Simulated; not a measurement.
# O: pressure up to the limit of the methods, part 2 of 3

How does O (bcc type) answer strong compression? Methods of the runs shown: PAW. Its runs: cell relaxed at zero pressure (PAW); volume scaled by 1 (PAW); volume scaled by 0.88 (PAW); volume scaled by 0.78 (PAW and PAW (cutoff 1000 eV)); volume scaled by 0.68 (PAW); volume scaled by 0.58 (PAW and PAW (partial_waves polarizable)); volume scaled by 0.5 (PAW and PAW (core large)); volume scaled by 0.43 (PAW and PAW (partial_waves polarizable)).

DFT PBE; a cell built from a prototype (bcc type), not taken from measurement.

## Step 6: Volume scaled by 0.78, PAW

input.yaml reads:

```yaml
crystal:
  lattice:
    - [-1.1493653558, 1.1493653558, 1.1493653558]
    - [1.1493653558, -1.1493653558, 1.1493653558]
    - [1.1493653558, 1.1493653558, -1.1493653558]
  atoms:
    - { symbol: O, position: [0.0, 0.0, 0.0] }
kpoints:
  mp_grid: { grid: [19, 19, 19] }
  band_path:
    path:
      - [0.0, 0.0, 0.0]
      - [0.5, -0.5, 0.5]
      - [0.0, 0.0, 0.5]
      - [0.0, 0.0, 0.0]
      - [0.25, 0.25, 0.25]
      - [0.5, -0.5, 0.5]
      - [0.25, 0.25, 0.25]
      - [0.0, 0.0, 0.5]
    npoints: 8
scf:
  occupations: { method: fermi_dirac, width: 0.08 }
hamiltonian:
  xc: pbe
  pseudopotentials: { kind: paw }
output:
  forces: true
  stress: true
  eigenvalues: true
  populations: true
  dos: { projected: true, de: 0.2, e_range: [-14, 8] }
  write_density: true
  write_potential: true
  elf: true
  volumetric_format: npy
```

Command:

```sh
dft run input.yaml --threads 1 --pin off --max-ram 2048MiB --backend cpu --events-out ev --progress --plain --runs-dir out
```

The log of the run:

```text
Engine: dft
Pseudopotentials: kind: paw
Pseudopotential: O, paw, valence charge 6, recommended cutoff 420 eV (normal)
Functional definition: PBE
  parameter kappa = 0.804
  parameter beta = 0.06672455060314922
  exchange = pbe_x(kappa = kappa, mu = beta*pi^2/3)
  correlation = pbe_c(beta = beta)
Crystal: 1 atoms, lattice volume = 6.073 Å³
Basis set: ecut = 420 eV, 135 PW (Γ), exchange–correlation on 30×30×30 points (8 copies of the dense FFT grid, shifted against one another)
Bands: 7, of which v1, the nominal top of the filled ones, is band 3 counted from 1 (2 counted from 0)
Symmetry: 48 space group operations
Space group: Im-3m (ITA 229), of the structure as read, at distance tolerance 1.8e-5 Å
k-points: 220 of 6859
Non-local potential: O, projectors of the file, l = 0: 2, l = 1: 2, l = 2: 1
PAW form: soft (Blöchl's): semilocal exchange-correlation on the pseudo side does not see the compensation charge
PAW one-centre angular grid: O, 110 points (default); XC on 64 Gauss nodes
Initial density: superposition of atomic densities (neutral atoms: chi_scale 0, normalization atom), corrected by the library's trained network
Initial wavefunctions: pseudopotential atomic-orbital guess
Functional: x = pbe(κ = 0.804, μ = 0.2195149727645171), c = pbe(β = 0.06672455060314922)
SCF iter   1: F=—  HF=-562.148530 eV  |F-HF|=—  |Δ(HF+E_count)|=         —  Δρ=3.81e-3  dr2=2.59e-4  ethr=1.77e-3  ⟨swp⟩=5.0  Hψ=10815  notcnv=0
preconditioner: auto → none  [metal: Δε(μ)=0.033 eV  Ē_g=29.950 eV  σ=0.080 eV  W_gap=0.10  n_scr=0 (ndim 8)  ℏωp=36.9 eV  f_vac=0.000  D(μ)=0.48/eV (n_scr^D=0)]
SCF iter   2: F=—  HF=-562.148658 eV  |F-HF|=—  |Δ(HF+E_count)|=   1.29e-4  Δρ=2.55e-3  dr2=1.50e-4  ethr=4.31e-6  ⟨swp⟩=1.8  Hψ=3594  notcnv=0
SCF iter   3: F=—  HF=-562.148815 eV  |F-HF|=—  |Δ(HF+E_count)|=   1.57e-4  Δρ=2.37e-3  dr2=1.67e-4  ethr=2.51e-6  ⟨swp⟩=2.1  Hψ=2203  notcnv=0
SCF iter   4: F=—  HF=-562.148749 eV  |F-HF|=—  |Δ(HF+E_count)|=   6.68e-5  Δρ=8.93e-4  dr2=2.37e-5  ethr=2.51e-6  ⟨swp⟩=1.8  Hψ=1926  notcnv=0
SCF iter   5: F=—  HF=-562.148734 eV  |F-HF|=—  |Δ(HF+E_count)|=   1.42e-5  Δρ=1.11e-5  dr2=2.55e-9  ethr=3.94e-7  ⟨swp⟩=2.4  Hψ=2154  notcnv=0
SCF iter   6: F=-562.148734 eV  HF=-562.148734 eV  |F-HF|=3.15e-9  |Δ(HF+E_count)|=   6.42e-9  Δρ=1.17e-5  dr2=4.38e-9  ethr=4.25e-11  ⟨swp⟩=3.6  Hψ=6056  notcnv=0
SCF 1 converged in 6 iterations: F = -562.148734 eV  dr2 = 4.38e-9
NSCF: frozen V_eff on 57 k-points
SCF converged after 6 iterations
Free energy (F): -562.148734 eV
Harris-Foulkes:  -562.148734 eV  (|F-HF|=3.15e-9)
Internal energy: -562.138127 eV  (E = F + TS)
E sigma→0 (E₀):  -562.143431 eV
Entropy (-TS):   -0.010608 eV (-10.608 meV/atom)
Fermi energy:    9.710658 eV
--- Per-component energies (eV) ---
  E_band       = 5.891382
  E_kinetic    = 171.384285
  E_local      = -198.517494  (includes V_loc(G=0)·N_el)
  E_nonlocal   = 48.839547
  E_hartree    = 55.085161
  E_xc         = -72.798805
  E_vxc        = -92.938444  (∫ρ·V_xc dr)
  E_paw        = -155.790918  (= ΣΔE_a)
  E_vpaw       = -33.050057  (= ΣTr[D̂ρ^β])
  E_aug_tail   = 0.002242  (compensation charges beyond the density's cutoff)
  E_ewald      = -410.342143
  E_smearing   = -0.010608  (= −TS)
  E_closure    = 0.000000  (closes the sum)
  Σ components = -562.148734   (vs F -562.148734, Δ=0.00e0)
--- Forces (eV/Å), atoms counted from 1 ---
  atom   1  O      0.00000000     0.00000000     0.00000000
  max |Σ_I F_I| component: 2.98e-32 eV/Å
--- Stress (GPa, compression-positive) ---
       66.625615       0.000000      -0.000000
       -0.000000      66.625615      -0.000000
        0.000000       0.000000      66.625615
  P = ⅓ Tr σ = 66.6256 GPa (666.256 kbar)
--- Band table (eV; the first three rows and the last of 220) ---
  k-point 0: bands = ["-14.8926", "12.3382", "12.3382", "12.3382", "33.6765", "49.4004", "49.4004"]
  k-point 1: bands = ["-14.7773", "12.0663", "12.2474", "12.3239", "33.8268", "48.3626", "48.4899"]
  k-point 2: bands = ["-14.4333", "11.2841", "11.9910", "12.2825", "34.2304", "45.5698", "46.6815"]
  k-point 219: bands = ["-3.6783", "5.5146", "5.5993", "5.5993", "27.2831", "27.4476", "51.5758"]
--- Löwdin populations: 1 site ---
  site symbol       q [e]
     0      O      5.9868
  spilling = 0.002208 (of n_electrons = 6.000000)
```

It took 1.7 s on 1 thread of Arm Neoverse V1, shared host; peak memory 0.24 GiB.

In short: pressure 66.63 GPa; no gap.

The fields are shown in the conventional cell of this run's space group, carried over from its grid by interpolation.

Density in a lattice plane of the grid's cell (edges 2.30 and 2.30 Å, at 0.000 of the third edge), which holds O.

Values in e/Å³, 12 rows by 12 columns:
```
6.90 6.05 3.85 1.72 0.67 0.30 0.21 0.30 0.67 1.72 3.85 6.05
4.50 3.85 2.39 1.12 0.50 0.26 0.20 0.26 0.51 1.11 2.38 3.85
2.00 1.72 1.12 0.62 0.35 0.23 0.20 0.23 0.35 0.63 1.11 1.72
0.74 0.67 0.50 0.35 0.26 0.21 0.20 0.21 0.26 0.35 0.51 0.67
0.32 0.30 0.26 0.23 0.21 0.21 0.21 0.21 0.21 0.23 0.26 0.30
0.22 0.21 0.20 0.20 0.20 0.21 0.22 0.21 0.20 0.20 0.20 0.21
0.32 0.30 0.26 0.23 0.21 0.21 0.21 0.21 0.21 0.23 0.26 0.30
0.74 0.67 0.51 0.35 0.26 0.21 0.20 0.21 0.26 0.35 0.50 0.67
2.00 1.72 1.11 0.63 0.35 0.23 0.20 0.23 0.35 0.62 1.12 1.72
4.50 3.85 2.38 1.11 0.51 0.26 0.20 0.26 0.50 1.12 2.39 3.85
6.90 6.05 3.85 1.72 0.67 0.30 0.21 0.30 0.67 1.72 3.85 6.05
7.71 6.90 4.50 2.00 0.74 0.32 0.22 0.32 0.74 2.00 4.50 6.90
```
Columns run along the first of these edges and rows up along the second, over one cell in 12 and 12 even steps from the bottom left corner. Atoms in the plane (fractional): O at (0.00, 0.00).

ELF in the same plane.

Ten even steps from '0' (0.05) to '9' (0.82):
```
567899986410001478999876
778899986310001368999887
889999975200000257999998
999998753200000235789999
999987542100000124679999
888765321000000012356788
655432110000000001123455
222111000000000000011122
000000000000000000000000
000000000000000000000000
000000000000000000000000
222111000000000000011122
655432110000000001123455
888765321000000012356788
999997642100000124578999
999998753200000235789999
889999975200000257999998
778899986310001368999887
567899987410001468999876
456799987410001478999765
```
Columns run along the first of these edges and rows up along the second, over one cell in 24 and 20 even steps from the bottom left corner. Atoms in the plane (fractional): O at (0.00, 0.00).

Both are smooth fields of the valence electrons: close to the nuclei they are not physical.

Outside the cores ELF peaks at 0.82 in the shell around O, 0.5 Å from O.

## Step 7: Volume scaled by 0.78, PAW (cutoff 1000 eV)

input.yaml reads:

```yaml
crystal:
  lattice:
    - [-1.1493653558, 1.1493653558, 1.1493653558]
    - [1.1493653558, -1.1493653558, 1.1493653558]
    - [1.1493653558, 1.1493653558, -1.1493653558]
  atoms:
    - { symbol: O, position: [0.0, 0.0, 0.0] }
kpoints:
  mp_grid: { grid: [19, 19, 19] }
scf:
  occupations: { method: fermi_dirac, width: 0.08 }
hamiltonian:
  xc: pbe
  pseudopotentials: { kind: paw }
output:
  forces: true
  stress: true
  eigenvalues: true
basis:
  ecutwfc: 1000
```

Command:

```sh
dft run input.yaml --threads 1 --pin off --max-ram 2048MiB --backend cpu --events-out ev --progress --plain --runs-dir out
```

The log of the run (excerpt; [...] marks lines left out):

```text
[...]
Pseudopotentials: kind: paw
Pseudopotential: O, paw, valence charge 6, recommended cutoff 420 eV (normal)
Functional definition: PBE
[...]
Crystal: 1 atoms, lattice volume = 6.073 Å³
Basis set: ecut = 1000 eV, 429 PW (Γ), exchange–correlation on 48×48×48 points (8 copies of the dense FFT grid, shifted against one another)
Bands: 7, of which v1, the nominal top of the filled ones, is band 3 counted from 1 (2 counted from 0)
[...]
Fermi energy:    9.711076 eV
[...]
--- Forces (eV/Å), atoms counted from 1 ---
  atom   1  O      0.00000000     0.00000000    -0.00000000
[...]
--- Stress (GPa, compression-positive) ---
       66.699936       0.000000      -0.000000
       -0.000000      66.699936      -0.000000
       -0.000000       0.000000      66.699936
  P = ⅓ Tr σ = 66.6999 GPa (666.999 kbar)
--- Band table (eV; the first three rows and the last of 220) ---
  k-point 0: bands = ["-14.8913", "12.3409", "12.3409", "12.3409", "33.6786", "49.3921", "49.3921"]
[...]
```

Wall time 2.7 s (1 thread of Arm Neoverse V1, shared host); peak memory 0.28 GiB.

In short: pressure 66.70 GPa; no gap.

## Step 8: Volume scaled by 0.68, PAW

input.yaml reads:

```yaml
crystal:
  lattice:
    - [-1.0979844911, 1.0979844911, 1.0979844911]
    - [1.0979844911, -1.0979844911, 1.0979844911]
    - [1.0979844911, 1.0979844911, -1.0979844911]
  atoms:
    - { symbol: O, position: [0.0, 0.0, 0.0] }
kpoints:
  mp_grid: { grid: [19, 19, 19] }
scf:
  occupations: { method: fermi_dirac, width: 0.08 }
hamiltonian:
  xc: pbe
  pseudopotentials: { kind: paw }
output:
  forces: true
  stress: true
  eigenvalues: true
  populations: true
```

Command:

```sh
dft run input.yaml --threads 1 --pin off --max-ram 2048MiB --backend cpu --events-out ev --progress --plain --runs-dir out
```

The log of the run (excerpt; [...] marks lines left out):

```text
[...]
Pseudopotentials: kind: paw
Pseudopotential: O, paw, valence charge 6, recommended cutoff 420 eV (normal)
Functional definition: PBE
[...]
Crystal: 1 atoms, lattice volume = 5.295 Å³
Basis set: ecut = 420 eV, 87 PW (Γ), exchange–correlation on 30×30×30 points (8 copies of the dense FFT grid, shifted against one another)
Bands: 7, of which v1, the nominal top of the filled ones, is band 3 counted from 1 (2 counted from 0)
[...]
--- Stress (GPa, compression-positive) ---
      140.267915       0.000000      -0.000000
       -0.000000     140.267915      -0.000000
        0.000000       0.000000     140.267915
  P = ⅓ Tr σ = 140.2679 GPa (1402.679 kbar)
--- Band table (eV; the first three rows and the last of 220) ---
  k-point 0: bands = ["-14.1648", "15.8165", "15.8165", "15.8165", "40.2790", "54.4070", "54.4070"]
[...]
--- Löwdin populations: 1 site ---
  site symbol       q [e]
     0      O      5.9827
  spilling = 0.002884 (of n_electrons = 6.000000)
```

It took 1.6 s on 1 thread of Arm Neoverse V1, shared host; peak memory 0.24 GiB.

Result: pressure 140.27 GPa; no gap.

## Step 9: Volume scaled by 0.58, PAW

input.yaml reads:

```yaml
crystal:
  lattice:
    - [-1.04128409, 1.04128409, 1.04128409]
    - [1.04128409, -1.04128409, 1.04128409]
    - [1.04128409, 1.04128409, -1.04128409]
  atoms:
    - { symbol: O, position: [0.0, 0.0, 0.0] }
kpoints:
  mp_grid: { grid: [19, 19, 19] }
scf:
  occupations: { method: fermi_dirac, width: 0.08 }
hamiltonian:
  xc: pbe
  pseudopotentials: { kind: paw }
output:
  forces: true
  stress: true
  eigenvalues: true
  populations: true
  write_density: true
  write_potential: true
  elf: true
  volumetric_format: npy
```

Command:

```sh
dft run input.yaml --threads 1 --pin off --max-ram 2048MiB --backend cpu --events-out ev --progress --plain --runs-dir out
```

The log of the run:

```text
Engine: dft
Pseudopotentials: kind: paw
Pseudopotential: O, paw, valence charge 6, recommended cutoff 420 eV (normal)
Functional definition: PBE
  parameter kappa = 0.804
  parameter beta = 0.06672455060314922
  exchange = pbe_x(kappa = kappa, mu = beta*pi^2/3)
  correlation = pbe_c(beta = beta)
Crystal: 1 atoms, lattice volume = 4.516 Å³
Basis set: ecut = 420 eV, 87 PW (Γ), exchange–correlation on 30×30×30 points (8 copies of the dense FFT grid, shifted against one another)
Bands: 7, of which v1, the nominal top of the filled ones, is band 3 counted from 1 (2 counted from 0)
Symmetry: 48 space group operations
Space group: Im-3m (ITA 229), of the structure as read, at distance tolerance 1.7e-5 Å
k-points: 220 of 6859
Non-local potential: O, projectors of the file, l = 0: 2, l = 1: 2, l = 2: 1
PAW form: soft (Blöchl's): semilocal exchange-correlation on the pseudo side does not see the compensation charge
PAW one-centre angular grid: O, 110 points (default); XC on 64 Gauss nodes
Initial density: superposition of atomic densities (neutral atoms: chi_scale 0, normalization atom), corrected by the library's trained network
Initial wavefunctions: pseudopotential atomic-orbital guess
Functional: x = pbe(κ = 0.804, μ = 0.2195149727645171), c = pbe(β = 0.06672455060314922)
SCF iter   1: F=—  HF=-560.682965 eV  |F-HF|=—  |Δ(HF+E_count)|=         —  Δρ=1.87e-2  dr2=6.73e-3  ethr=1.77e-3  ⟨swp⟩=5.0  Hψ=10779  notcnv=0
preconditioner: auto → none  [metal: Δε(μ)=0.032 eV  Ē_g=34.926 eV  σ=0.080 eV  W_gap=0.10  n_scr=0 (ndim 8)  ℏωp=42.8 eV  f_vac=0.000  D(μ)=0.54/eV (n_scr^D=12)]
SCF iter   2: F=—  HF=-560.681089 eV  |F-HF|=—  |Δ(HF+E_count)|=   1.88e-3  Δρ=6.88e-3  dr2=7.94e-4  ethr=1.12e-4  ⟨swp⟩=1.9  Hψ=3894  notcnv=0
SCF iter   3: F=—  HF=-560.681136 eV  |F-HF|=—  |Δ(HF+E_count)|=   4.76e-5  Δρ=1.28e-3  dr2=1.36e-5  ethr=1.32e-5  ⟨swp⟩=2.2  Hψ=2109  notcnv=0  defer=1
SCF iter   4: F=—  HF=-560.681145 eV  |F-HF|=—  |Δ(HF+E_count)|=   8.93e-6  Δρ=4.64e-4  dr2=4.38e-6  ethr=2.26e-7  ⟨swp⟩=2.2  Hψ=2136  notcnv=0
SCF iter   5: F=—  HF=-560.681143 eV  |F-HF|=—  |Δ(HF+E_count)|=   1.84e-6  Δρ=1.02e-4  dr2=2.15e-7  ethr=7.30e-8  ⟨swp⟩=1.9  Hψ=2053  notcnv=0
SCF iter   6: F=-560.681143 eV  HF=-560.681143 eV  |F-HF|=2.42e-9  |Δ(HF+E_count)|=   9.06e-8  Δρ=1.32e-5  dr2=3.58e-9  ethr=1.67e-9  ⟨swp⟩=7.7  Hψ=8987  notcnv=0
SCF 1 converged in 6 iterations: F = -560.681143 eV  dr2 = 3.58e-9
SCF converged after 6 iterations
Free energy (F): -560.681143 eV
Harris-Foulkes:  -560.681143 eV  (|F-HF|=2.42e-9)
Internal energy: -560.670119 eV  (E = F + TS)
E sigma→0 (E₀):  -560.675631 eV
Entropy (-TS):   -0.011024 eV (-11.024 meV/atom)
Fermi energy:    16.550619 eV
--- Per-component energies (eV) ---
  E_band       = 36.230945
  E_kinetic    = 180.390852
  E_local      = -148.512159  (includes V_loc(G=0)·N_el)
  E_nonlocal   = 49.734552
  E_hartree    = 42.442363
  E_xc         = -75.113390
  E_vxc        = -96.131991  (∫ρ·V_xc dr)
  E_paw        = -156.680605  (= ΣΔE_a)
  E_vpaw       = -34.138165  (= ΣTr[D̂ρ^β])
  E_aug_tail   = 0.002341  (compensation charges beyond the density's cutoff)
  E_ewald      = -452.934072
  E_smearing   = -0.011024  (= −TS)
  E_closure    = -0.000000  (closes the sum)
  Σ components = -560.681143   (vs F -560.681143, Δ=0.00e0)
--- Forces (eV/Å), atoms counted from 1 ---
  atom   1  O     -0.00000000    -0.00000000    -0.00000000
  max |Σ_I F_I| component: 4.62e-33 eV/Å
--- Stress (GPa, compression-positive) ---
      279.212534       0.000000       0.000000
        0.000000     279.212534      -0.000000
        0.000000      -0.000000     279.212534
  P = ⅓ Tr σ = 279.2125 GPa (2792.125 kbar)
--- Band table (eV; the first three rows and the last of 220) ---
  k-point 0: bands = ["-13.2648", "20.4382", "20.4382", "20.4382", "49.2057", "60.8514", "60.8514"]
  k-point 1: bands = ["-13.1122", "20.0993", "20.2988", "20.4139", "49.3216", "59.5606", "59.6975"]
  k-point 2: bands = ["-12.6556", "19.1061", "19.9051", "20.3432", "49.5965", "56.2100", "57.4517"]
  k-point 219: bands = ["4.4567", "10.5259", "10.5682", "10.5682", "33.7514", "34.0228", "66.7439"]
--- Löwdin populations: 1 site ---
  site symbol       q [e]
     0      O      5.9770
  spilling = 0.003833 (of n_electrons = 6.000000)
```

Wall time 1.7 s (1 thread of Arm Neoverse V1, shared host); peak memory 0.24 GiB.

This run gives: pressure 279.21 GPa; no gap.

The fields are shown in the conventional cell of this run's space group, carried over from its grid by interpolation.

Density in a lattice plane of the grid's cell (edges 2.08 and 2.08 Å, at 0.000 of the third edge), which holds O.

Values in e/Å³, 12 rows by 12 columns:
```
7.20 6.51 4.56 2.36 1.02 0.49 0.35 0.49 1.02 2.36 4.56 6.50
5.16 4.56 3.10 1.64 0.79 0.43 0.34 0.43 0.79 1.63 3.10 4.56
2.68 2.36 1.64 0.97 0.57 0.38 0.33 0.38 0.57 0.97 1.63 2.36
1.12 1.02 0.79 0.57 0.43 0.36 0.34 0.36 0.43 0.57 0.79 1.02
0.51 0.49 0.43 0.38 0.36 0.35 0.35 0.35 0.36 0.38 0.43 0.49
0.36 0.35 0.34 0.33 0.34 0.35 0.36 0.35 0.34 0.33 0.34 0.35
0.51 0.49 0.43 0.38 0.36 0.35 0.35 0.35 0.36 0.38 0.43 0.49
1.12 1.02 0.79 0.57 0.43 0.36 0.34 0.36 0.43 0.57 0.79 1.02
2.68 2.36 1.63 0.97 0.57 0.38 0.33 0.38 0.57 0.97 1.64 2.36
5.16 4.56 3.10 1.63 0.79 0.43 0.34 0.43 0.79 1.64 3.10 4.56
7.20 6.50 4.56 2.36 1.02 0.49 0.35 0.49 1.02 2.36 4.56 6.51
7.89 7.20 5.16 2.68 1.12 0.51 0.36 0.51 1.12 2.68 5.16 7.20
```
Columns run along the first of these edges and rows up along the second, over one cell in 12 and 12 even steps from the bottom left corner. Atoms in the plane (fractional): O at (0.00, 0.00).

ELF in the same plane.

Values, 12 rows by 12 columns:
```
0.53 0.62 0.75 0.80 0.59 0.18 0.06 0.18 0.60 0.80 0.76 0.62
0.73 0.75 0.80 0.75 0.45 0.13 0.06 0.13 0.45 0.75 0.80 0.76
0.80 0.80 0.75 0.54 0.26 0.09 0.06 0.09 0.25 0.56 0.75 0.80
0.64 0.59 0.45 0.26 0.12 0.07 0.06 0.07 0.12 0.25 0.45 0.60
0.20 0.18 0.13 0.09 0.07 0.07 0.06 0.06 0.07 0.09 0.13 0.18
0.06 0.06 0.06 0.06 0.06 0.06 0.06 0.06 0.06 0.06 0.06 0.06
0.20 0.18 0.13 0.09 0.07 0.06 0.06 0.07 0.07 0.09 0.13 0.18
0.64 0.60 0.45 0.25 0.12 0.07 0.06 0.07 0.12 0.26 0.45 0.59
0.80 0.80 0.75 0.56 0.25 0.09 0.06 0.09 0.26 0.54 0.75 0.80
0.73 0.76 0.80 0.75 0.45 0.13 0.06 0.13 0.45 0.75 0.80 0.75
0.53 0.62 0.76 0.80 0.60 0.18 0.06 0.18 0.59 0.80 0.75 0.62
0.37 0.53 0.73 0.80 0.64 0.20 0.06 0.20 0.64 0.80 0.73 0.53
```
Columns run along the first of these edges and rows up along the second, over one cell in 12 and 12 even steps from the bottom left corner. Atoms in the plane (fractional): O at (0.00, 0.00).

Both are smooth fields of the valence electrons: close to the nuclei they are not physical.

Maxima of ELF outside the ion cores: 0.80 in the shell around O, 0.5 Å from O.

## Step 10: Volume scaled by 0.58, PAW (partial_waves polarizable)

input.yaml: that of step 9 with these lines changed.

```diff
@@ -13,3 +13,3 @@
   xc: pbe
-  pseudopotentials: { kind: paw }
+  pseudopotentials: { kind: paw, partial_waves: polarizable }
 output:
@@ -18,3 +18,2 @@
   eigenvalues: true
-  populations: true
   write_density: true
```

Command:

```sh
dft run input.yaml --threads 1 --pin off --max-ram 2048MiB --backend cpu --events-out ev --progress --plain --runs-dir out
```

The log of the run (excerpt; [...] marks lines left out):

```text
[...]
Pseudopotentials: kind: paw
Pseudopotential: O, paw, valence charge 6, recommended cutoff 420 eV (normal)
Functional definition: PBE
[...]
Crystal: 1 atoms, lattice volume = 4.516 Å³
Basis set: ecut = 420 eV, 87 PW (Γ), exchange–correlation on 30×30×30 points (8 copies of the dense FFT grid, shifted against one another)
Bands: 7, of which v1, the nominal top of the filled ones, is band 3 counted from 1 (2 counted from 0)
[...]
Fermi energy:    16.550619 eV
[...]
--- Forces (eV/Å), atoms counted from 1 ---
  atom   1  O      0.00000000     0.00000000    -0.00000000
[...]
--- Stress (GPa, compression-positive) ---
      279.212535      -0.000000      -0.000000
        0.000000     279.212535      -0.000000
        0.000000      -0.000000     279.212535
  P = ⅓ Tr σ = 279.2125 GPa (2792.125 kbar)
--- Band table (eV; the first three rows and the last of 220) ---
  k-point 0: bands = ["-13.2648", "20.4382", "20.4382", "20.4382", "49.2057", "60.8514", "60.8514"]
[...]
```

It took 1.8 s on 1 thread of Arm Neoverse V1, shared host; peak memory 0.25 GiB.

Result: pressure 279.21 GPa; no gap.

The fields are shown in the conventional cell of this run's space group, carried over from its grid by interpolation.

Density in a lattice plane of the grid's cell (edges 2.08 and 2.08 Å, at 0.000 of the third edge), which holds O.

Ten even steps from '0' (0.33 e/Å³) to '9' (7.89 e/Å³):
```
988754210000000001245788
887653210000000001235678
666542110000000001124566
544322100000000000122344
322211000000000000011222
111110000000000000001111
000000000000000000000000
000000000000000000000000
000000000000000000000000
000000000000000000000000
000000000000000000000000
000000000000000000000000
000000000000000000000000
111110000000000000001111
322211000000000000011222
544322100000000000122344
666542110000000001124566
887653210000000001235678
988754210000000001245788
999764321000000012346799
```
Columns run along the first of these edges and rows up along the second, over one cell in 24 and 20 even steps from the bottom left corner. Atoms in the plane (fractional): O at (0.00, 0.00).

ELF in the same plane.

Ten even steps from '0' (0.06) to '9' (0.80):
```
567899987410001478999866
677899986410001468999877
888999975310001357999998
999998864200000246889999
999997642100000124679999
888765421000000012456788
666543210000000001234566
322211000000000000011222
110000000000000000000001
000000000000000000000000
110000000000000000000001
322211000000000000011222
666543210000000001234566
888765421000000012456788
999997642100000124679999
999998864200000246889999
889999975310001357999988
677899986410001468999877
566899987410001478999876
456789987410001478998765
```
Columns run along the first of these edges and rows up along the second, over one cell in 24 and 20 even steps from the bottom left corner. Atoms in the plane (fractional): O at (0.00, 0.00).

Both are smooth fields of the valence electrons: close to the nuclei they are not physical.

Outside the cores ELF peaks at 0.80 in the shell around O, 0.5 Å from O.

(Continued in part 3 of 3.)
